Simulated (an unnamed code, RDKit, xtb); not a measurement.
# Isomers of C4H11BrSi, a sample narrowed down

Which of a sample of isomers of C4H11BrSi is the most stable in the gas at 298.15 K, and what are its properties? The sample is small against all isomers, and the most stable one of this formula need not be in it.

Plan: many cheap relaxations first (GFN2-xTB), then density-functional screening, relaxation at B3LYP-D3(BJ)/def2-SVP, vibrations (at GFN2-xTB) and a final energy. The numbers are computed, not measured.

## Step 1: Possible bonding patterns

Isomers were taken from a list of plausible structures; this is a sample, not all of them. That gives 6 candidates.

| label | SMILES | spin |
| --- | --- | --- |
| c195 | CC[SiH](Br)CC | singlet |
| c213 | CC[C@H](C)[SiH2]Br | singlet |
| c310 | CC[C@H](Br)C[SiH3] | singlet |
| c479 | CC[C@H](Br)[SiH2]C | singlet |
| c818 | C[SiH2]CCCBr | singlet |
| c863 | C[C@H](Br)CC[SiH3] | singlet |

Candidates are built by distance geometry, with a force field where one applies, in up to four conformers (letters a to d).

## Step 2: Cheap relaxation of all starts

All 23 starts are relaxed the same way. One of them, c195b (taken from a list of plausible isomers, embedded by distance geometry and MMFF94), in full:

start.xyz reads:

```xyz
17
c195b
C     -0.886606    -2.901045    -1.548220
C      0.112765    -1.885410    -0.995164
C      2.947059    -1.130546    -0.035036
C      3.230977    -0.031583    -1.003973
Br     1.693655    -4.026573     1.041023
Si     1.803141    -2.516171    -0.602911
H     -1.878666    -2.407624    -1.763993
H     -0.497233    -3.346859    -2.507091
H     -1.090566    -3.751612    -0.862455
H      0.181334    -1.069305    -1.688268
H     -0.325892    -1.429273    -0.069804
H      2.417919    -3.151830    -1.777005
H      3.898991    -1.551453     0.287187
H      2.516399    -0.670141     0.863929
H      2.273330     0.518850    -1.330533
H      3.849473     0.736388    -0.593572
H      3.707256    -0.427525    -1.924575
```

Command:

```
$ xtb start.xyz --gfn 2 --opt
```

Standard output (excerpt; [...] marks lines left out):

```text
* xtb version 6.7.1
[...]
          :  # basis functions                  47          :
[...]
          :  # electrons                        38          :
[...]
          :  Hamiltonian                  GFN2-xTB          :
[...]
          :  net charge                          0          :
          :  unpaired electrons                  0          :
[...]
   *** convergence criteria satisfied after 16 iterations ***
[...]
   *** GEOMETRY OPTIMIZATION CONVERGED AFTER 10 ITERATIONS ***
[...]
   *** convergence criteria satisfied after 3 iterations ***
[...]
         ::                     SUMMARY                     ::
         :::::::::::::::::::::::::::::::::::::::::::::::::::::
         :: total energy             -20.026808433031 Eh    ::
         :: gradient norm              0.000331100864 Eh/a0 ::
         :: HOMO-LUMO gap              5.661729896893 eV    ::
         ::.................................................::
         :: SCC energy               -20.263604721784 Eh    ::
         :: -> isotropic ES            0.025150712722 Eh    ::
         :: -> anisotropic ES          0.000629111608 Eh    ::
         :: -> anisotropic XC         -0.007190632892 Eh    ::
         :: -> dispersion             -0.011882672157 Eh    ::
         :: repulsion energy           0.236796288753 Eh    ::
         :: add. restraining           0.000000000000 Eh    ::
         :: total charge              -0.000000000000 e     ::
         :::::::::::::::::::::::::::::::::::::::::::::::::::::
[...]
        19        2.0000           -0.4059217             -11.0457 (HOMO)
        20                         -0.1978570              -5.3840 (LUMO)
[...]
     #   Z          covCN         q      C6AA      α(0)
     1   6          3.765    -0.099    22.425     6.750
     2   6          3.699    -0.144    23.460     6.927
     3   6          3.699    -0.149    23.559     6.942
     4   6          3.766    -0.098    22.404     6.746
     5  35          0.828    -0.242   191.536    22.313
     6  14          3.527     0.524    99.049    19.205
     7   1          0.925     0.035     2.521     2.483
     8   1          0.925     0.024     2.679     2.560
     9   1          0.925     0.037     2.483     2.464
    10   1          0.924     0.017     2.774     2.604
    11   1          0.924     0.035     2.519     2.482
    12   1          0.919    -0.074     4.745     3.407
    13   1          0.924     0.024     2.676     2.558
    14   1          0.924     0.032     2.560     2.502
[...]
     #   Z sym  total        # sym  WBO       # sym  WBO       # sym  WBO
 ---------------------------------------------------------------------------
     1   6      3.996 --     2      1.031     8      0.992     9      0.990
                             7      0.985
     2   6      3.987 --     1      1.031    10      0.982    11      0.975
                             6      0.882
     3   6      3.984 --     4      1.034    13      0.984    14      0.978
                             6      0.872
     4   6      3.997 --     3      1.034    17      0.993    15      0.992
                            16      0.985
     5  35      1.187 --     6      1.060
     6  14      3.714 --     5      1.060     2      0.882    12      0.874
                             3      0.872
     7   1      0.998 --     1      0.985
     8   1      0.999 --     1      0.992
[...]
molecular dipole:
                 x           y           z       tot (Debye)
 q only:        0.026       0.439      -0.534
   full:        0.111       1.670      -1.525       5.755
molecular quadrupole (traceless):
[...]
          | TOTAL ENERGY              -20.026808433031 Eh   |
          | GRADIENT NORM               0.000331100864 Eh/α |
          | HOMO-LUMO GAP               5.661729896893 eV   |
           -------------------------------------------------
[...]
```

## Step 3: Distinct minima at GFN2-xTB

23 of the 23 relaxations converged. 23 distinct structures remain, the lowest 22 here:

| label | start | SMILES after | spin | energy (kcal/mol) |
| --- | --- | --- | --- | --- |
| c213b | drawn | CC[C@H](C)[SiH2]Br | singlet | 0.0 |
| c213d | drawn | CC[C@H](C)[SiH2]Br | singlet | 0.0 |
| c213c | drawn | CC[C@H](C)[SiH2]Br | singlet | 0.5 |
| c213a | drawn | CC[C@H](C)[SiH2]Br | singlet | 0.6 |
| c195b | drawn | CC[SiH](Br)CC | singlet | 7.8 |
| c195a | drawn | CC[SiH](Br)CC | singlet | 7.9 |
| c195c | drawn | CC[SiH](Br)CC | singlet | 8.1 |
| c310a | drawn | CC[C@H](Br)C[SiH3] | singlet | 30.0 |
| c310b | drawn | CC[C@H](Br)C[SiH3] | singlet | 30.2 |
| c310d | drawn | CC[C@H](Br)C[SiH3] | singlet | 30.3 |
| c310c | drawn | CC[C@H](Br)C[SiH3] | singlet | 30.5 |
| c863a | drawn | C[C@H](Br)CC[SiH3] | singlet | 30.8 |
| c863b | drawn | C[C@H](Br)CC[SiH3] | singlet | 31.1 |
| c863c | drawn | C[C@H](Br)CC[SiH3] | singlet | 31.5 |
| c863d | drawn | C[C@H](Br)CC[SiH3] | singlet | 31.8 |
| c479c | drawn | CC[C@H](Br)[SiH2]C | singlet | 36.3 |
| c479b | drawn | CC[C@H](Br)[SiH2]C | singlet | 36.4 |
| c479d | drawn | CC[C@H](Br)[SiH2]C | singlet | 36.5 |
| c479a | drawn | CC[C@H](Br)[SiH2]C | singlet | 36.5 |
| c818b | drawn | C[SiH2]CCCBr | singlet | 37.6 |
| c818a | drawn | C[SiH2]CCCBr | singlet | 37.8 |
| c818d | drawn | C[SiH2]CCCBr | singlet | 38.0 |

## Step 4: Screening with a density functional

A choice of the minima (the low ones first, few conformers of a pattern, up to a cap) and the lowest that fell apart get a single point at r2SCAN-D4/def2-SVP on the tight-binding geometry, and one at HF/STO-3G for comparison. The lowest singlets are also tried as triplets at the same geometry (label ending in t). Within 30 kcal/mol but not screened, among others: c213c, c213a, c195c. The first, c213b:

input.yaml reads:

```yaml
crystal:
  periodic: [false, false, false]
  atoms:
    - {symbol: C, position_ang: [0.878738, 2.046501, 0.380388]}
    - {symbol: C, position_ang: [-0.275655, 1.223688, -0.177105]}
    - {symbol: C, position_ang: [0.013872, -0.279911, -0.215836]}
    - {symbol: C, position_ang: [-1.152116, -1.015430, -0.879162]}
    - {symbol: Br, position_ang: [-1.266772, -0.433414, 2.865322]}
    - {symbol: Si, position_ang: [0.373599, -1.034265, 1.494254]}
    - {symbol: H, position_ang: [0.673458, 3.108326, 0.265876]}
    - {symbol: H, position_ang: [1.026671, 1.848049, 1.440200]}
    - {symbol: H, position_ang: [1.803787, 1.818524, -0.146638]}
    - {symbol: H, position_ang: [-1.173006, 1.408161, 0.420132]}
    - {symbol: H, position_ang: [-0.491831, 1.560287, -1.195696]}
    - {symbol: H, position_ang: [0.905190, -0.432288, -0.836471]}
    - {symbol: H, position_ang: [-1.335675, -0.618051, -1.876761]}
    - {symbol: H, position_ang: [-2.066139, -0.894141, -0.298866]}
    - {symbol: H, position_ang: [-0.944326, -2.080119, -0.973645]}
    - {symbol: H, position_ang: [0.318973, -2.490474, 1.454651]}
    - {symbol: H, position_ang: [1.598540, -0.563536, 2.125628]}
basis:
  gaussian: {orbitals: def2-SVP}
hamiltonian: {xc: r2scan, dispersion: d4}
scf: {lower_state_search: "off"}
```

Command:

```
$ dft run input.yaml --threads 4 --pin off --max-ram 7830MiB --events-out events.jsonl --progress --plain --runs-dir runs
```

Standard output (excerpt; [...] marks lines left out):

```text
Warning: RAYON_NUM_THREADS=4 ignored (pool sized by the plan → 4); use --threads N
Functional definition: r2SCAN
  name "r2SCAN"
[...]
1811 factors; their error is unknown
[...]
mean field -82235.26518294 eV, -3022.0902544083 hartree, gradient 7.0e-6 eV, S^2 0.000000; 0 other end points of the search recorded, 0 dependent functions left out
reference -82235.26519427 eV, -3022.0902548248 hartree; 42, 42 occupied and 119, 119 virtual orbitals, 1811 factors
Total energy: -82235.38254690 eV, -3022.0945674544 hartree
Checks for a lower state left out: stability, starts, cluster_reference, orbital_swaps, neighbouring_geometries, increment
```

It took 2.2 s on 4 threads of Arm Neoverse V2, shared host; peak memory 0.24 GiB.

Relative energies in kcal/mol, each column from its lowest structure that stays in one piece:

| label | SMILES | spin | GFN2-xTB | HF/STO-3G | r2SCAN-D4/def2-SVP |
| --- | --- | --- | --- | --- | --- |
| c195a | CC[SiH](Br)CC | singlet | 7.9 | 0.1 | 0.0 |
| c195b | CC[SiH](Br)CC | singlet | 7.8 | 0.0 | 0.3 |
| c213b | CC[C@H](C)[SiH2]Br | singlet | 0.0 | 10.8 | 8.9 |
| c213d | CC[C@H](C)[SiH2]Br | singlet | 0.0 | 11.3 | 10.0 |
| c310a | CC[C@H](Br)C[SiH3] | singlet | 30.0 | 43.8 | 40.2 |
| c195at | CC[SiH](Br)CC | triplet | – | – | 151.3 |
| c213bt | CC[C@H](C)[SiH2]Br | triplet | – | – | 156.0 |

Measured from c195a, GFN2-xTB misplaces c310a by 18 kcal/mol against r2SCAN-D4/def2-SVP, so minima dropped on its energies alone could hide the lowest isomer.

## Step 5: Third filter: density-functional geometries

3 candidates are relaxed at B3LYP-D3(BJ)/def2-SVP (chosen among the lowest in one piece, one conformer a pattern). The first, c195a:

input.yaml reads:

```yaml
basis:
  gaussian:
    orbitals: def2-SVP
crystal:
  periodic: [false, false, false]
  atoms:
    - symbol: C
      position_ang: [1.722759, 1.238446, -1.084762]
    - symbol: C
      position_ang: [1.088621, 1.688210, 0.229287]
    - symbol: C
      position_ang: [-0.230043, -1.158279, 0.706613]
    - symbol: C
      position_ang: [0.815211, -1.596021, 1.726629]
    - symbol: Br
      position_ang: [-1.992232, 1.128600, -0.926344]
    - symbol: Si
      position_ang: [-0.486162, 0.721845, 0.675560]
    - symbol: H
      position_ang: [1.022480, 1.352334, -1.910585]
    - symbol: H
      position_ang: [2.025961, 0.194109, -1.034598]
    - symbol: H
      position_ang: [2.605284, 1.835006, -1.307499]
    - symbol: H
      position_ang: [1.816314, 1.586124, 1.036287]
    - symbol: H
      position_ang: [0.851467, 2.752246, 0.162976]
    - symbol: H
      position_ang: [-1.105718, 1.226728, 1.899336]
    - symbol: H
      position_ang: [-1.179213, -1.649041, 0.933402]
    - symbol: H
      position_ang: [0.064636, -1.511477, -0.284718]
    - symbol: H
      position_ang: [0.530975, -1.282809, 2.729441]
    - symbol: H
      position_ang: [1.786853, -1.161905, 1.498764]
    - symbol: H
      position_ang: [0.921761, -2.679331, 1.727358]
hamiltonian:
  xc: {name: B3LYP}
  dispersion: d3bj
scf:
  lower_state_search: off
relax:
  f_tol: 0.006
```

Command:

```
$ dft run input.yaml --threads 4 --pin off --max-ram 7830MiB --events-out events.jsonl --progress --plain --runs-dir runs
```

Standard output:

```text
Warning: RAYON_NUM_THREADS=4 ignored (pool sized by the plan → 4); use --threads N
The last accepted step is kept in runs//last_step.txt (removed where the run ends without a failure and the disk answers)
Functional definition: B3LYP
  name "B3LYP"
  parameter a0 = 0.2
  parameter ax = 0.72
  parameter ac = 0.81
  exchange = (1 - a0 - ax)*slater_x + ax*b88_x + a0*exact_x
  correlation = (1 - ac)*vwn_rpa_c + ac*lyp_c
these checks for a lower state are left out or cut short: stability, starts, cluster_reference, orbital_swaps, neighbouring_geometries, increment
1765 factors; integrals over basis functions are off by at most 3.9e-4 eV
mean field evaluation 1: about -82228.1659 eV, gradient 7.1e1 eV
mean field evaluation 2: about -82219.2499 eV, gradient 9.0e1 eV
mean field evaluation 4: about -82240.6895 eV, gradient 2.9e0 eV
mean field evaluation 8: about -82240.7198 eV, gradient 2.3e-2 eV
mean field evaluation 16: about -82240.7198 eV, gradient 2.5e-6 eV
mean field -82240.71977954 eV, -3022.2907071361 hartree, gradient 2.4e-6 eV, S^2 0.000000; 0 other end points of the search recorded, 0 dependent functions left out
the calculation of the forces begins
reference -82240.72006982 eV, -3022.2907178036 hartree; 42, 42 occupied and 119, 119 virtual orbitals, 1765 factors
relax step   1: F+E_penalty+E_count = -82241.51017811 eV  Δ(F+E_penalty+E_count) = +0.000e0 eV  max|allowed force component| = 5.461e-1 eV/Å  Δτ_max = 0.0000 Å  (15 SCF iters, accepted)
these checks for a lower state are left out or cut short: stability, starts, cluster_reference, orbital_swaps, neighbouring_geometries, increment
1765 factors; integrals over basis functions are off by at most 3.8e-4 eV
mean field -82240.79437522 eV, -3022.2934484766 hartree, gradient 1.3e-6 eV, S^2 0.000000; 0 other end points of the search recorded, 0 dependent functions left out
the calculation of the forces begins
reference -82240.79466593 eV, -3022.2934591601 hartree; 42, 42 occupied and 119, 119 virtual orbitals, 1765 factors
relax step   2: F+E_penalty+E_count = -82241.57986214 eV  Δ(F+E_penalty+E_count) = -6.968e-2 eV  max|allowed force component| = 3.994e-1 eV/Å  Δτ_max = 0.0861 Å  (18 SCF iters, accepted)
these checks for a lower state are left out or cut short: stability, starts, cluster_reference, orbital_swaps, neighbouring_geometries, increment
1765 factors; integrals over basis functions are off by at most 3.9e-4 eV
mean field -82240.80440972 eV, -3022.2938172378 hartree, gradient 1.2e-6 eV, S^2 0.000000; 0 other end points of the search recorded, 0 dependent functions left out
the calculation of the forces begins
reference -82240.80470100 eV, -3022.2938279422 hartree; 42, 42 occupied and 119, 119 virtual orbitals, 1765 factors
relax step   3: F+E_penalty+E_count = -82241.59088158 eV  Δ(F+E_penalty+E_count) = -1.102e-2 eV  max|allowed force component| = 8.733e-2 eV/Å  Δτ_max = 0.0275 Å  (19 SCF iters, accepted)
[... 6 lines left out ...]
relax step   4: F+E_penalty+E_count = -82241.59149961 eV  Δ(F+E_penalty+E_count) = -6.180e-4 eV  max|allowed force component| = 2.929e-2 eV/Å  Δτ_max = 0.0095 Å  (12 SCF iters, accepted)
[... 5 lines left out ...]
relax step   5: F+E_penalty+E_count = -82241.59168150 eV  Δ(F+E_penalty+E_count) = -1.819e-4 eV  max|allowed force component| = 1.077e-2 eV/Å  Δτ_max = 0.0106 Å  (12 SCF iters, accepted)
[... 5 lines left out ...]
relax step   6: F+E_penalty+E_count = -82241.59170803 eV  Δ(F+E_penalty+E_count) = -2.653e-5 eV  max|allowed force component| = 7.207e-3 eV/Å  Δτ_max = 0.0072 Å  (12 SCF iters, accepted)
these checks for a lower state are left out or cut short: stability, starts, cluster_reference, orbital_swaps, neighbouring_geometries, increment
1765 factors; integrals over basis functions are off by at most 3.8e-4 eV
mean field -82240.80525269 eV, -3022.2938482163 hartree, gradient 2.0e-6 eV, S^2 0.000000; 0 other end points of the search recorded, 0 dependent functions left out
the calculation of the forces begins
reference -82240.80554399 eV, -3022.2938589214 hartree; 42, 42 occupied and 119, 119 virtual orbitals, 1765 factors
relax step   7: F+E_penalty+E_count = -82241.59171595 eV  Δ(F+E_penalty+E_count) = -7.917e-6 eV  max|allowed force component| = 1.817e-3 eV/Å  Δτ_max = 0.0030 Å  (11 SCF iters, accepted)
Total energy: -82241.59200725 eV, -3022.3227609131 hartree
Atom 0 at     1.740219     1.225817    -1.080507 Å, force    -0.000173     0.000286    -0.000065 eV/Å
Atom 1 at     1.065344     1.661267     0.225801 Å, force    -0.000062     0.000117    -0.000120 eV/Å
Atom 2 at    -0.238273    -1.145937     0.704037 Å, force     0.000092    -0.000631    -0.000210 eV/Å
Atom 3 at     0.834185    -1.571714     1.717359 Å, force    -0.000035    -0.000737     0.000165 eV/Å
Atom 4 at    -2.047725     1.148059    -0.955331 Å, force    -0.001570     0.000366    -0.001425 eV/Å
Atom 5 at    -0.508563     0.717104     0.646569 Å, force     0.000711     0.000341     0.001817 eV/Å
Atom 6 at     1.059558     1.346977    -1.937838 Å, force     0.000166    -0.000178     0.000078 eV/Å
Atom 7 at     2.042115     0.166217    -1.047462 Å, force     0.000024    -0.000311     0.000232 eV/Å
Atom 8 at     2.645571     1.818942    -1.285862 Å, force     0.000140    -0.000050     0.000128 eV/Å
Atom 9 at     1.752821     1.533842     1.082706 Å, force     0.000352     0.000281     0.000284 eV/Å
Atom 10 at     0.815364     2.735702     0.196862 Å, force     0.000014     0.000141    -0.000188 eV/Å
Atom 11 at    -1.076690     1.208027     1.934294 Å, force    -0.000139     0.000150    -0.000119 eV/Å
Atom 12 at    -1.206593    -1.621937     0.934463 Å, force    -0.000183     0.000210    -0.000070 eV/Å
Atom 13 at     0.028629    -1.481674    -0.312729 Å, force     0.000130    -0.000232    -0.000000 eV/Å
Atom 14 at     0.584167    -1.240484     2.738918 Å, force     0.000247     0.000178    -0.000180 eV/Å
Atom 15 at     1.820766    -1.148192     1.467737 Å, force     0.000289     0.000078    -0.000422 eV/Å
Atom 16 at     0.948059    -2.667229     1.748131 Å, force    -0.000002    -0.000008     0.000095 eV/Å
Dipole moment:     0.395160    -0.154482     0.210651 e Å
Checks for a lower state left out: stability, starts, cluster_reference, orbital_swaps, neighbouring_geometries, increment
```

It took 20 s on 4 threads of Arm Neoverse V2, shared host; peak memory 0.47 GiB.

Energy change by step (eV): 0.0000, -0.0697, -0.0807, -0.0813, -0.0815, -0.0815, -0.0815.

After the run. Bond lengths: C1–C2 1.533 Å, C3–C4 1.536 Å, C2–Si6 1.883 Å, C3–Si6 1.883 Å, Br5–Si6 2.263 Å, C1–H7 1.101 Å, C1–H8 1.102 Å, C1–H9 1.102 Å, C2–H10 1.106 Å, C2–H11 1.104 Å, Si6–H12 1.491 Å, C3–H13 1.103 Å, C3–H14 1.104 Å, C4–H15 1.103 Å, C4–H16 1.102 Å, C4–H17 1.102 Å. Some angles: C1–C2–Si6 114.6°, C4–C3–Si6 113.2°, C2–Si6–C3 112.5°, C2–Si6–Br5 108.4°, C3–Si6–Br5 107.9°, C1–C2–H10 110.7°, C1–C2–H11 110.7°, Si6–C2–H10 106.8°, Si6–C2–H11 107.7°, C2–C1–H7 111.1°.

## Step 6: Ranking at B3LYP-D3(BJ)/def2-SVP

| label | spin | r2SCAN-D4/def2-SVP (kcal/mol) | B3LYP-D3(BJ)/def2-SVP, relaxed (kcal/mol) | time |
| --- | --- | --- | --- | --- |
| c195a | singlet | 0.0 | 0.0 | 20 s |
| c213b | singlet | 8.9 | 8.3 | 18 s |
| c310a | singlet | 40.2 | 39.3 | 23 s |

c195a: Bond lengths: C1–C2 1.533 Å, C3–C4 1.536 Å, C2–Si6 1.883 Å, C3–Si6 1.883 Å, Br5–Si6 2.263 Å, C1–H7 1.101 Å, C1–H8 1.102 Å, C1–H9 1.102 Å, C2–H10 1.106 Å, C2–H11 1.104 Å, Si6–H12 1.491 Å, C3–H13 1.103 Å, C3–H14 1.104 Å, C4–H15 1.103 Å, C4–H16 1.102 Å, C4–H17 1.102 Å. Some angles: C1–C2–Si6 114.6°, C4–C3–Si6 113.2°, C2–Si6–C3 112.5°, C2–Si6–Br5 108.4°, C3–Si6–Br5 107.9°, C1–C2–H10 110.7°, C1–C2–H11 110.7°, Si6–C2–H10 106.8°, Si6–C2–H11 107.7°, C2–C1–H7 111.1°.

c213b: Bond lengths: C1–C2 1.528 Å, C2–C3 1.539 Å, C3–C4 1.536 Å, C3–Si6 1.893 Å, Br5–Si6 2.256 Å, C1–H7 1.101 Å, C1–H8 1.102 Å, C1–H9 1.103 Å, C2–H10 1.104 Å, C2–H11 1.105 Å, C3–H12 1.109 Å, C4–H13 1.103 Å, C4–H14 1.102 Å, C4–H15 1.101 Å, Si6–H16 1.489 Å, Si6–H17 1.487 Å. Some angles: C1–C2–C3 115.2°, C2–C3–C4 111.3°, C2–C3–Si6 114.1°, C4–C3–Si6 110.6°, C3–Si6–Br5 109.1°, C1–C2–H10 109.5°, C1–C2–H11 109.4°, C3–C2–H10 108.6°, C3–C2–H11 107.9°, C2–C1–H7 111.0°.

c310a: Bond lengths: C1–C2 1.525 Å, C2–C3 1.524 Å, C3–C4 1.521 Å, C3–Br5 2.009 Å, C4–Si6 1.903 Å, C1–H7 1.101 Å, C1–H8 1.100 Å, C1–H9 1.102 Å, C2–H10 1.103 Å, C2–H11 1.106 Å, C3–H12 1.099 Å, C4–H13 1.102 Å, C4–H14 1.103 Å, Si6–H15 1.491 Å, Si6–H16 1.491 Å, Si6–H17 1.493 Å. Some angles: C1–C2–C3 115.3°, C2–C3–C4 114.6°, C2–C3–Br5 109.7°, C4–C3–Br5 108.7°, C3–C4–Si6 115.1°, C1–C2–H10 110.7°, C1–C2–H11 109.0°, C3–C2–H10 108.8°, C3–C2–H11 106.7°, C2–C1–H7 110.7°.

[end of part 1 of 2]
